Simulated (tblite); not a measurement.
# GFN2-xTB run of C2H7BFP (SMILES C=C[B@@H-](F)[P@H3+])

Aim: the energy difference between two shapes of C2H7BFP at GFN2-xTB, from 2 runs. Input form: a Python script.

Program for the calculation: tblite 0.8.0.

30 further runs of the same task are left out: 30 set aside as unsound or not needed.

**1. The system as given**

C2H7BFP: 12 atoms, total charge 0, spin state singlet. As SMILES, `C=C[B@@H-](F)[P@H3+]`. The shape was relaxed beforehand at GFN2-xTB. This is one conformer, not always the lowest.

Bond lengths: C1–C2 1.326 Å, C2–B3 1.585 Å, B3–F4 1.391 Å, B3–P5 2.092 Å, C1–H6 1.079 Å, C1–H7 1.080 Å, C2–H8 1.086 Å, B3–H9 1.186 Å, P5–H10 1.392 Å, P5–H11 1.380 Å, P5–H12 1.381 Å. Some angles: C1–C2–B3 124.5°, C2–B3–F4 116.2°, C2–B3–P5 106.6°, F4–B3–P5 89.7°, C1–C2–H8 118.1°, B3–C2–H8 117.4°, C2–C1–H6 120.9°, C2–C1–H7 123.1°, C2–B3–H9 118.9°, F4–B3–H9 113.3°.

**2. Vibrational wavenumbers at GFN2-xTB**

input.xyz

```xyz
12

C     -0.381267     1.227003     1.654491
C     -0.950296     0.556046     0.662565
B     -0.356178     0.442119    -0.802217
F      0.855088     1.088251    -1.025908
P      0.621820    -1.404138    -0.907204
H      0.555596     1.741522     1.510023
H     -0.820448     1.311548     2.637347
H     -1.901043     0.068287     0.855384
H     -1.095512     0.497929    -1.727256
H      0.400011    -2.776136    -0.826477
H      1.654828    -1.336955     0.004870
H      1.417411    -1.415474    -2.035619
```

job.py

```python
import json
import numpy as np
from tblite.interface import Calculator
from tblite.interface import symbols_to_numbers
from ase.data import atomic_masses

symbols = list(map(str, np.loadtxt("input.xyz", skiprows=2, usecols=0, dtype=str, ndmin=1)))
numbers = np.array(symbols_to_numbers(symbols))
positions = np.loadtxt("input.xyz", skiprows=2, usecols=(1, 2, 3), ndmin=2) / 0.5291772

tb = Calculator("GFN2-xTB", numbers, positions, charge=0, uhf=0)
tb.set("verbosity", 0)
tb.set("accuracy", 0.01)
result = tb.singlepoint()
h = 0.005  # bohr
n = positions.size
H, D = np.zeros((n, n)), np.zeros((n, 3))
for a in range(n):
    g, d = [], []
    for sign in (1, -1):
        x = positions.ravel().copy()
        x[a] += sign * h
        tb.update(x.reshape(-1, 3))
        y = tb.singlepoint()
        g.append(y.get('gradient').ravel())
        d.append(y.get('dipole'))
    H[a], D[a] = (g[0] - g[1]) / (2 * h), (d[0] - d[1]) / (2 * h)
mass = np.repeat(atomic_masses[numbers], 3)
H = (H + H.T) / 2 / np.sqrt(np.outer(mass, mass))
# project out translations and rotations
com = positions - atomic_masses[numbers] @ positions / atomic_masses[numbers].sum()
T = [np.tile(v, len(numbers)) for v in np.eye(3)] + [np.cross(com, v).ravel() for v in np.eye(3)]
U, sv, _ = np.linalg.svd((np.array(T) * np.sqrt(mass)).T)
Q = U[:, (sv > 1e-3 * sv.max()).sum():]
w, V = np.linalg.eigh(Q.T @ H @ Q)
freq = np.sign(w) * np.sqrt(np.abs(w)) * 5140.487
inten = (((Q @ V).T / np.sqrt(mass)) @ D) ** 2
inten = inten.sum(axis=1) * 974.88
print(f"E = {result.get('energy'):.8f} Eh, max gradient {np.abs(result.get('gradient')).max():.2e} Eh/bohr")
print("mode   frequency/cm^-1   IR/(km/mol)")
for i, (v, s) in enumerate(zip(freq, inten), 1):
    print(f"{i:4d} {v:14.2f} {s:14.3f}")
zpe = freq[freq > 0].sum() / 2 / 219474.63
print(f"imaginary modes: {(freq < -10).sum()}, zero-point energy {zpe:.6f} Eh = {zpe * 27.211386:.4f} eV")
out = {k: np.asarray(result.get(k)).tolist() for k in ("energy", "gradient", "charges", "dipole", "orbital-energies", "orbital-occupations")}
out.update(symbols=symbols, positions=(positions * 0.529177210903).tolist(), frequencies=freq.tolist(), intensities=inten.tolist(), zpe=zpe)
json.dump(out, open("results.json", "w"))
```

On the command line:

```bash
$ python job.py
```

Standard output:

```text
E = -16.32107225 Eh, max gradient 2.49e-05 Eh/bohr
mode   frequency/cm^-1   IR/(km/mol)
   1          53.89          3.556
   2         123.98         18.338
   3         156.80          2.671
   4         160.61          5.422
   5         201.71         23.724
   6         228.30         84.755
   7         340.77          5.811
   8         441.41          3.122
   9         521.44         27.307
  10         604.93         47.467
  11         819.66         49.001
  12         878.94        234.074
  13         920.42         41.439
  14         943.62         37.929
  15        1002.82         30.361
  16        1042.26         24.651
  17        1051.39         68.670
  18        1084.06         14.929
  19        1113.48         27.406
  20        1134.52        130.737
  21        1289.13          0.366
  22        1418.38          1.201
  23        1672.50          8.030
  24        2293.50        156.100
  25        2400.44        101.446
  26        2418.57        104.592
  27        2500.27        149.570
  28        3012.72         61.030
  29        3069.67         53.417
  30        3101.80         47.738
imaginary modes: 0, zero-point energy 0.082019 Eh = 2.2318 eV
```

Wall time 0.66 s (1 thread of Intel Xeon, shared host).

**3. The distorted shape: energy and forces at GFN2-xTB**

molecule.xyz

```xyz
12

C     -0.323452     1.236726     1.506041
C     -0.873172     0.536966     0.523471
B     -0.282882     0.429846    -0.943039
F      0.930418     1.070756    -1.165579
P      0.683948    -1.424754    -1.061929
H      0.595318     1.780126     1.352891
H     -0.826810     1.327050     2.637650
H     -1.806782     0.020246     0.725091
H     -1.024262     0.493526    -1.866129
H      0.451098    -2.796354    -1.011289
H      1.708548    -1.383634    -0.138549
H      1.490388    -1.420124    -2.182549
```

run.py

```python
import json
import numpy as np
from tblite.interface import Calculator
from tblite.interface import symbols_to_numbers

symbols = list(map(str, np.loadtxt("molecule.xyz", skiprows=2, usecols=0, dtype=str, ndmin=1)))
numbers = np.array(symbols_to_numbers(symbols))
positions = np.loadtxt("molecule.xyz", skiprows=2, usecols=(1, 2, 3), ndmin=2) / 0.52917721

calc = Calculator("GFN2-xTB", numbers, positions, charge=0, uhf=0)
calc.set("accuracy", 0.1)
calc.add("spin-polarization", 1.0)
sp = calc.singlepoint()

print(f"Energy: {sp.get('energy') * 27.211386:.8f} eV")
eps = np.atleast_2d(sp.get("orbital-energies")) * 27.211386
occ = np.atleast_2d(sp.get("orbital-occupations"))
filled = occ.sum(axis=0) if eps.shape[0] == 1 else occ[0]
homo = np.nonzero(filled > 0.5)[0].max()
print(f"HOMO {eps[0, homo]:.4f} eV")
if homo + 1 < eps.shape[1]:
    print(f"LUMO {eps[0, homo + 1]:.4f} eV, gap {eps[0, homo + 1] - eps[0, homo]:.4f} eV")
mu = sp.get("dipole") * 2.541746
print(f"|mu|: {np.linalg.norm(mu):.4f} D, components " + " ".join(f"{c:.4f}" for c in mu))
q = sp.get("charges")
g = sp.get("gradient")
print("atom     charge      dE/dx        dE/dy        dE/dz   (Eh/bohr)")
for i, s in enumerate(symbols):
    print(f"{s:<2}{i + 1:<3} {q[i]:9.4f} {g[i, 0]:12.7f} {g[i, 1]:12.7f} {g[i, 2]:12.7f}")
print(f"gradient norm {np.linalg.norm(g):.6f} Eh/bohr")
out = {k: np.asarray(sp.get(k)).tolist() for k in ("energy", "gradient", "charges", "dipole", "orbital-energies", "orbital-occupations")}
out.update(symbols=symbols, positions=(positions * 0.529177210903).tolist())
json.dump(out, open("results.json", "w"))
```

On the command line:

```bash
$ python run.py
```

Standard output:

```text
------------------------------------------------------------
  cycle        total energy    energy error   density error
------------------------------------------------------------
      1     -16.21303188128  -1.6366182E+01   1.6725371E-01
      2     -16.29330085260  -8.0268971E-02   9.8610335E-02
      3     -16.29220602194   1.0948307E-03   5.1518425E-02
      4     -16.30887033330  -1.6664311E-02   1.7745760E-02
      5     -16.30891190121  -4.1567913E-05   9.4228287E-03
      6     -16.30941067236  -4.9877115E-04   4.8261259E-03
      7     -16.30974857304  -3.3790067E-04   1.5136399E-03
      8     -16.30976666346  -1.8090428E-05   2.7718583E-04
      9     -16.30976700675  -3.4328371E-07   1.2713992E-04
     10     -16.30976717958  -1.7282898E-07   3.0781617E-05
     11     -16.30976718744  -7.8617077E-09   7.4621709E-06
     12     -16.30976718780  -3.6025938E-10   2.4315625E-06
     13     -16.30976718786  -6.5149663E-11   4.8289977E-07
------------------------------------------------------------

 total:                                   0.010 sec
Energy: -443.81137052 eV
HOMO -10.5684 eV
LUMO -6.1109 eV, gap 4.4574 eV
|mu|: 3.8939 D, components 0.8942 -3.7866 -0.1558
atom     charge      dE/dx        dE/dy        dE/dz   (Eh/bohr)
C 1     -0.0639    0.0228755   -0.0022248   -0.0466831
C 2     -0.1153    0.0015821   -0.0016065   -0.0068084
B 3      0.3320   -0.0007600   -0.0001357    0.0000409
F 4     -0.3387    0.0000299   -0.0000984    0.0001017
P 5      0.0415   -0.0000285    0.0000536   -0.0000677
H 6      0.0446    0.0018629   -0.0002924   -0.0038960
H 7     -0.0065   -0.0255946    0.0043458    0.0568697
H 8      0.0192   -0.0000700    0.0001296    0.0007181
H 9     -0.0982    0.0000256   -0.0000542   -0.0002595
H 10     0.0551    0.0000412   -0.0000930   -0.0000918
H 11     0.0642    0.0000032    0.0000002    0.0000389
H 12     0.0661    0.0000327   -0.0000243    0.0000371
gradient norm 0.081775 Eh/bohr
```

It took 0.19 s on 1 thread of Intel Xeon, shared host.

**4. What came out**

Level: GFN2-xTB.

| quantity | value |
| --- | --- |
| first shape: total energy | -16.32107 Eh |
| first shape: dipole moment | 3.82 D |
| first shape: HOMO energy | -10.56 eV |
| first shape: LUMO energy | -6.10 eV |
| first shape: HOMO–LUMO gap | 4.46 eV |
| first shape: largest force on an atom | 0.002 eV/Å |
| first shape: lowest harmonic wavenumber | 54 cm⁻¹ |
| first shape: highest harmonic wavenumber | 3102 cm⁻¹ |
| first shape: zero-point energy | 215.3 kJ/mol |
| distorted shape: total energy | -16.30977 Eh |
| distorted shape: dipole moment | 3.89 D |
| distorted shape: HOMO energy | -10.57 eV |
| distorted shape: LUMO energy | -6.11 eV |
| distorted shape: HOMO–LUMO gap | 4.46 eV |
| distorted shape: largest force on an atom | 3.215 eV/Å |
| energy change with the atoms displaced | 0.308 eV |

**Reading.** With the atoms displaced the energy rises by 0.31 eV (29.7 kJ/mol). All 30 modes (first shape) are real, so the shape is a minimum at this level.
